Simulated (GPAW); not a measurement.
# TbO (Pm-3m) in GPAW: single point with r2SCAN+U

Aim: the single point of TbO with r2SCAN+U.

Everything below comes from runs of GPAW 26.7.0. Logs are shortened: lines on timing, memory, paths and dates and some standing lists are left out, and cuts for length are marked. The log counts tension as positive stress, the text compression.

### 1 The structure

It takes space group Pm-3m (No. 221, cubic). Conventional cell: a = 2.784 Å, b = 2.784 Å, c = 2.784 Å, α = 90.00°, β = 90.00°, γ = 90.00°. Tb (site symmetry m-3m) has 8 O at 2.41 Å as nearest neighbours. Around O (site symmetry m-3m) lie 8 Tb at 2.41 Å.

The cell comes from a database or a generator and needn't be the stable form of this composition.

### 2 Single point, r2SCAN+U, collinear spin, ferromagnetic start

run.py reads:

```python
from ase import Atoms
from ase.dft.bandgap import bandgap
from ase.io import write
from ase.units import GPa
from gpaw import GPAW, PW

atoms = Atoms(['Tb', 'O'],
              cell=[[2.78383805, 0.0, 0.0],
                    [0.0, 2.78383805, 0.0],
                    [0.0, 0.0, 2.78383805]],
              scaled_positions=[[0.0, 0.0, 0.0],
                                [0.5, 0.5, 0.5]],
              pbc=True)
atoms.set_initial_magnetic_moments([6.0, 0.0])

calc = GPAW(mode=PW(800),
            xc='MGGA_X_R2SCAN+MGGA_C_R2SCAN',
            kpts={'size': (7, 7, 7), 'gamma': True},
            occupations={'name': 'methfessel-paxton', 'order': 0, 'width': 0.05},
            setups={'Tb': ':f,3.0'},
            nbands=26,
            convergence={'density': 1e-05, 'energy': 1e-05},
            maxiter=150,
            txt='gpaw.txt')
atoms.calc = calc
energy = atoms.get_potential_energy()
forces = atoms.get_forces()
stress = atoms.get_stress()
calc.write('gs.gpw')
write('result.traj', atoms)
print(f'Energy: {energy:.6f} eV')
print('Forces (eV/A):')
print(forces.round(4))
print('Stress (GPa):', (stress / GPa).round(3))
print('Moments:', calc.get_magnetic_moments().round(3))
print('Fermi level:', round(calc.get_fermi_level(), 4), 'eV')
print(f'Gap: {bandgap(calc)[0]:.4f} eV, direct: {bandgap(calc, direct=True)[0]:.4f} eV')
```

Potentials or basis: GPAW PAW data sets (gpaw-data 1.2.1), pw.

Command:

```
$ OMP_NUM_THREADS=1 python run.py
```

gpaw.txt:

```text
__  _  _
 | _ |_)|_||  |
 |__||  | ||/\| - 26.7.0

Input parameters:
  mode=PW(ecut=800.0),
  convergence={'density': 1e-05, 'energy': 1e-05},
  kpts=MonkhorstPack(size=(7, 7, 7), gamma=True),
  maxiter=150,
  nbands=26,
  occupations=Occupations(name='methfessel-paxton', order=0, width=0.05),
  setups={'Tb': ':f,3.0'},
  xc=XC(name='MGGA_X_R2SCAN+MGGA_C_R2SCAN')

Diagonalizing LCAO Hamiltonian
Converting LCAO to pw mode
   .------.
  /|      |
 * |      |
 | .-O----.
 |/      /
 Tb-----*

Atoms  # Å, Bohr magnetons
|   | symbol |        x |        y |        z |    initial magnetic moments |
|---|--------|----------|----------|----------|-----------------------------|
| 0 |     Tb | 0.000000 | 0.000000 | 0.000000 | ( 0.0000,  0.0000,  6.0000) |
| 1 |      O | 1.391919 | 1.391919 | 1.391919 | ( 0.0000,  0.0000,  0.0000) |

Unit cell  # Å
| periodic |        x |        y |        z |  lengths |    angles |
|----------|----------|----------|----------|----------|-----------|
|      yes | 2.783838 | 0.000000 | 0.000000 | 2.783838 | 90.000000 |
|      yes | 0.000000 | 2.783838 | 0.000000 | 2.783838 | 90.000000 |
|      yes | 0.000000 | 0.000000 | 2.783838 | 2.783838 | 90.000000 |

Number of symmetries: 48
Symmetry operations  # r_c * U_cc + t_c -> r_c
|    | kind |            matrix            |
|----|------|------------------------------|
|  0 |  E   |  1, 0, 0,  0, 1, 0,  0, 0, 1 |
|  1 |  σ   |  1, 0, 0,  0, 1, 0,  0, 0,-1 |
|  2 |  σ   |  1, 0, 0,  0, 0, 1,  0, 1, 0 |
|  3 |  C4  |  1, 0, 0,  0, 0, 1,  0,-1, 0 |
|  4 |  C4  |  1, 0, 0,  0, 0,-1,  0, 1, 0 |
|  5 |  σ   |  1, 0, 0,  0, 0,-1,  0,-1, 0 |
|  6 |  σ   |  1, 0, 0,  0,-1, 0,  0, 0, 1 |
|  7 |  C2  |  1, 0, 0,  0,-1, 0,  0, 0,-1 |
|  8 |  σ   |  0, 1, 0,  1, 0, 0,  0, 0, 1 |
|  9 |  C2  |  0, 1, 0,  1, 0, 0,  0, 0,-1 |
| 10 |  C3  |  0, 1, 0,  0, 0, 1,  1, 0, 0 |
| 11 |  S6  |  0, 1, 0,  0, 0, 1, -1, 0, 0 |
| 12 |  S6  |  0, 1, 0,  0, 0,-1,  1, 0, 0 |
| 13 |  C3  |  0, 1, 0,  0, 0,-1, -1, 0, 0 |
| 14 |  C4  |  0, 1, 0, -1, 0, 0,  0, 0, 1 |
| 15 |  S4  |  0, 1, 0, -1, 0, 0,  0, 0,-1 |
| 16 |  C3  |  0, 0, 1,  1, 0, 0,  0, 1, 0 |
| 17 |  S6  |  0, 0, 1,  1, 0, 0,  0,-1, 0 |
| 18 |  σ   |  0, 0, 1,  0, 1, 0,  1, 0, 0 |
| 19 |  C4  |  0, 0, 1,  0, 1, 0, -1, 0, 0 |
| 20 |  C2  |  0, 0, 1,  0,-1, 0,  1, 0, 0 |
| 21 |  S4  |  0, 0, 1,  0,-1, 0, -1, 0, 0 |
| 22 |  S6  |  0, 0, 1, -1, 0, 0,  0, 1, 0 |
| 23 |  C3  |  0, 0, 1, -1, 0, 0,  0,-1, 0 |
| 24 |  S6  |  0, 0,-1,  1, 0, 0,  0, 1, 0 |
| 25 |  C3  |  0, 0,-1,  1, 0, 0,  0,-1, 0 |
| 26 |  C4  |  0, 0,-1,  0, 1, 0,  1, 0, 0 |
| 27 |  σ   |  0, 0,-1,  0, 1, 0, -1, 0, 0 |
| 28 |  S4  |  0, 0,-1,  0,-1, 0,  1, 0, 0 |
| 29 |  C2  |  0, 0,-1,  0,-1, 0, -1, 0, 0 |
| 30 |  C3  |  0, 0,-1, -1, 0, 0,  0, 1, 0 |
| 31 |  S6  |  0, 0,-1, -1, 0, 0,  0,-1, 0 |
| 32 |  C4  |  0,-1, 0,  1, 0, 0,  0, 0, 1 |
| 33 |  S4  |  0,-1, 0,  1, 0, 0,  0, 0,-1 |
| 34 |  S6  |  0,-1, 0,  0, 0, 1,  1, 0, 0 |
| 35 |  C3  |  0,-1, 0,  0, 0, 1, -1, 0, 0 |
| 36 |  C3  |  0,-1, 0,  0, 0,-1,  1, 0, 0 |
| 37 |  S6  |  0,-1, 0,  0, 0,-1, -1, 0, 0 |
| 38 |  σ   |  0,-1, 0, -1, 0, 0,  0, 0, 1 |
| 39 |  C2  |  0,-1, 0, -1, 0, 0,  0, 0,-1 |
| 40 |  σ   | -1, 0, 0,  0, 1, 0,  0, 0, 1 |
| 41 |  C2  | -1, 0, 0,  0, 1, 0,  0, 0,-1 |
| 42 |  C2  | -1, 0, 0,  0, 0, 1,  0, 1, 0 |
| 43 |  S4  | -1, 0, 0,  0, 0, 1,  0,-1, 0 |
| 44 |  S4  | -1, 0, 0,  0, 0,-1,  0, 1, 0 |
| 45 |  C2  | -1, 0, 0,  0, 0,-1,  0,-1, 0 |
| 46 |  C2  | -1, 0, 0,  0,-1, 0,  0, 0, 1 |
| 47 |  i   | -1, 0, 0,  0,-1, 0,  0, 0,-1 |

BZ-sampling:
  Number of BZ points: 343
  Number of IBZ points: 20

  Monkhorst-Pack size: [7, 7, 7]
  Monkhorst-Pack shift: [0, 0, 0]

K-points  # in reciprocal-cell coordinates
|     |                                coordinates |     weight |
|-----|--------------------------------------------|------------|
|   0 | (  0.00000000,   0.00000000,   0.00000000) | 0.00291545 |
|   1 | (  0.14285714,   0.00000000,   0.00000000) | 0.01749271 |
|   2 | (  0.14285714,   0.14285714,   0.00000000) | 0.03498542 |
|   3 | (  0.14285714,   0.14285714,   0.14285714) | 0.02332362 |
|   4 | (  0.28571429,   0.00000000,   0.00000000) | 0.01749271 |
|   5 | (  0.28571429,   0.14285714,   0.00000000) | 0.06997085 |
|   6 | (  0.28571429,   0.14285714,   0.14285714) | 0.06997085 |
|   7 | (  0.28571429,   0.28571429,   0.00000000) | 0.03498542 |
|   8 | (  0.28571429,   0.28571429,   0.14285714) | 0.06997085 |
|   9 | (  0.28571429,   0.28571429,   0.28571429) | 0.02332362 |
| ... |                                            |            |
|  19 | (  0.42857143,   0.42857143,   0.42857143) | 0.02332362 |

Plane wave coefficients: 1141
Cutoff: 800.0 eV

Spin-components: 2 (collinear spins)
Bands:           26
Projectors:      13
Spin-degeneracy: 1
Datatype:        complex128

Parallelization:
  kpt:    1
  domain: 1
  band:   1

Density:
  Valence electrons: 25.0
  Components: 2
  Grid points: [20 20 20]
  Charge: 0.0  # |e|

Potential:
  Grid points: [20 20 20]

species:
  Tb:
    name:    Terbium
    Z:       65.0
    valence: 19
    core:    46
    charge:  0.0  # [|e|]
    Hubbard: {U: 3.0,  # eV
              l: 3,
              scale: True}
    compensation charges:
      type: gauss
      rc: 0.35  # [Å]
      lmax: 2
    cutoffs:
      filter: 1.17  # [Å]
      core: 1.82  # [Å]
    projectors
    | kind |    occ | energy [eV] | rcut [Å] |
    |------|--------|-------------|----------|
    |   5s |  2.000 |     -47.485 |    1.164 |
    |   6s |  2.000 |      -3.705 |    1.164 |
    |   5p |  6.000 |     -24.831 |    1.164 |
    |   6p |  0.000 |      -1.172 |    1.164 |
    |   5d |  0.000 |      -1.301 |    1.164 |
    |   4f |  9.000 |      -3.024 |    1.164 |
    |    d |        |      25.911 |    1.164 |
    |    f |        |      24.187 |    1.164 |

    Using partial waves for Tb as LCAO basis

  O:
    name:    Oxygen
    Z:       8.0
    valence: 6
    core:    2
    charge:  0.0  # [|e|]
    compensation charges:
      type: gauss
      rc: 0.21  # [Å]
      lmax: 2
    cutoffs:
      filter: 1.17  # [Å]
      core: 0.83  # [Å]
    projectors
    | kind |    occ | energy [eV] | rcut [Å] |
    |------|--------|-------------|----------|
    |   2s |  2.000 |     -23.961 |    0.688 |
    |   2p |  4.000 |      -9.029 |    0.598 |
    |    s |        |       3.251 |    0.688 |
    |    p |        |      18.182 |    0.598 |
    |    d |        |       0.000 |    0.619 |

    Using partial waves for O as LCAO basis

Reference energy: -320656.098918  # eV

eigensolver:
  PPCG
  Converge bands: occupied
  niter=2

density mixing:
  MSR1-Mixer
  Pratt-step length: 0.05
  Maximum mixing coefficient: 0.75
  Old densities: 10
  SVD Regularization: 0.005
  Good broyden scale: 1.0
  Trust region scale: 1.0
  Backstep threshold: 4.0
  History deletion threshold: 6.0
  Fourier metric: weight=20.0, sigma=0.015

occupation numbers:
  Methfessel-Paxton:
    width: 0.0500  # eV
    order: 0

poisson solver:
  ecut: 6400.0  # eV

xc functional:
  name: MGGA_X_R2SCAN+MGGA_C_R2SCAN with 2 nearest neighbor stencil

convergence criteria:
- Maximum integral of absolute [dens]ity change: 1e-05 electrons / valence electron
- Maximum [total energy] change in last 3 cyles: 1e-05 eV / valence electron
- Maximum integral of absolute [eigenst]ate change: 4e-08 eV^2 / valence electron
maximum number of iterations: 150

SCF iterations
|iter     | |      energy | eigst |  dens |  magmom |
|---------|-|-------------|-------|-------|---------|
|iter:   1| |  -37.798409 | -0.25 |       |  +5.8319|
|iter:   2| |  -29.848307 | -1.73 | -1.07 |  +5.8516|
|iter:   3| |  -29.973135 | -1.58 | -1.05 |  +5.8172|
|iter:   4| |  -30.612539 | -2.39 | -1.00 |  +5.8776|
|iter:   5| |  -29.905092 | -1.57 | -0.94 |  +6.0114|
|iter:   6| |  -30.088917 | -2.98 | -1.44 |  +6.0860|
|iter:   7| |  -30.154988 | -2.90 | -1.55 |  +6.1318|
|iter:   8| |  -30.152176 | -3.56 | -1.96 |  +6.1621|
|iter:   9| |  -30.150817 | -3.98 | -2.29 |  +6.1974|
|iter:  10| |  -30.151138 | -5.29 | -2.82 |  +6.2245|
|iter:  11| |  -30.151156 | -6.13 | -3.39 |  +6.2231|
|iter:  12| |  -30.151156c| -6.52 | -3.86 |  +6.2241|
|iter:  13| |  -30.151154c| -7.19 | -4.41 |  +6.2247|
|iter:  14| |  -30.151155c| -8.29c| -4.54 |  +6.2246|
|iter:  15| |  -30.151155c| -7.59c| -5.03c|  +6.2245|

Converged in 15 steps
Energy contributions relative to reference atoms: (reference = -320656.098918)

Energy contributions:
  Kinetic:         -50.136869
  Coulomb:          49.712001
  Zero:              1.583085
  External:          0.000000
  Xc:              -31.305720
  Entropy:          -0.007304
  Spinorbit:         0.000000
  ----------------------------
  Free energy:     -30.154807
  Extrapolated:    -30.151155

dipole moment: (-15.220472, -15.220472, -15.220472)  # |e|*Ang

Total magnetic moment: (0.000000, 0.000000, 6.224504)

Local magnetic moments
|        x |        y |         z |
|----------|----------|-----------|
| 0.000000 | 0.000000 |  6.066286 |  # Tb   0
| 0.000000 | 0.000000 | -0.004871 |  # O    1

Fermi level: 17.675
Eigenvalues  # (at kpt = [0.000, 0.000, 0.000])
| band index |      eig [eV] | occ [0-1] |      eig [eV] | occ [0-1] |
|------------|---------------|-----------|---------------|-----------|
|          0 |       -31.886 |     1.000 |       -28.718 |     1.000 |
|        ... |               |           |               |           |
|          6 |         9.422 |     1.000 |        12.637 |     1.000 |
|          7 |         9.422 |     1.000 |        12.637 |     1.000 |
|          8 |         9.487 |     1.000 |        15.247 |     1.000 |
|          9 |         9.738 |     1.000 |        15.247 |     1.000 |
|         10 |         9.738 |     1.000 |        18.345 |     0.000 |
|         11 |         9.738 |     1.000 |        18.345 |     0.000 |
|         12 |        12.972 |     1.000 |        18.345 |     0.000 |
|         13 |        12.972 |     1.000 |        18.784 |     0.000 |
|         14 |        12.972 |     1.000 |        18.784 |     0.000 |
|         15 |        14.333 |     1.000 |        18.784 |     0.000 |
|         16 |        14.333 |     1.000 |        19.393 |     0.000 |
|         17 |        20.916 |     0.000 |        22.077 |     0.000 |
|         18 |        25.483 |     0.000 |        26.871 |     0.000 |
|         19 |        25.483 |     0.000 |        26.871 |     0.000 |
|         20 |        25.483 |     0.000 |        26.871 |     0.000 |
|        ... |               |           |               |           |
|         25 |        40.229 |     0.000 |        41.978 |     0.000 |

No gap
No difference between direct/indirect transitions

Forces  # eV/Ang
|        x |        y |       z |
|----------|----------|---------|
|  0.00000 |  0.00000 | 0.00000 |  # Tb   0
| -0.00000 | -0.00000 | 0.00000 |  # O    1

Stress tensor  # eV/Ang^3
|         x |         y |         z |
|-----------|-----------|-----------|
| -0.274629 |  0.000000 |  0.000000 |
|  0.000000 | -0.274629 |  0.000000 |
|  0.000000 |  0.000000 | -0.274629 |

# Writing to gs.gpw (mode='')
```

It took 63 s on 1 thread of Arm Neoverse V2, shared host; peak memory 0.96 GiB.

Results:

| Property | Result |
| --- | --- |
| Free energy | -30.1548 eV |
| Pressure | 44.0 GPa |
| Band gap on the k mesh | none (metal or under the smearing width) |
| Net moment | 6.22 μB per cell |
| Site moments | Tb +6.07; O -0.00 μB |

Levels at points of the mesh, in eV from the Fermi level:
Spin up:
```
           k point  band 13  band 14  band 15  band 16  band 17  band 18  band 19  band 20
(0.00, 0.00, 0.00)    -4.70    -4.70    -4.70    -3.34    -3.34     3.24     7.81     7.81
```
Spin down:
```tsv
k point	band 6	band 7	band 8	band 9	band 10	band 11	band 12	band 13	band 14	band 15
(0.00, 0.00, 0.00)	-5.04	-5.04	-5.04	-2.43	-2.43	0.67	0.67	0.67	1.11	1.11
```

Caveat: one-centre terms of the f shell are cut off; the magnetic or orbital state may not be the lowest; the pressure on the cell as given is tens of GPa; the PAW data sets were made with another functional, which shifts forces and pressure a little; spin-orbit coupling is left out, which moves the levels of the heavy elements.
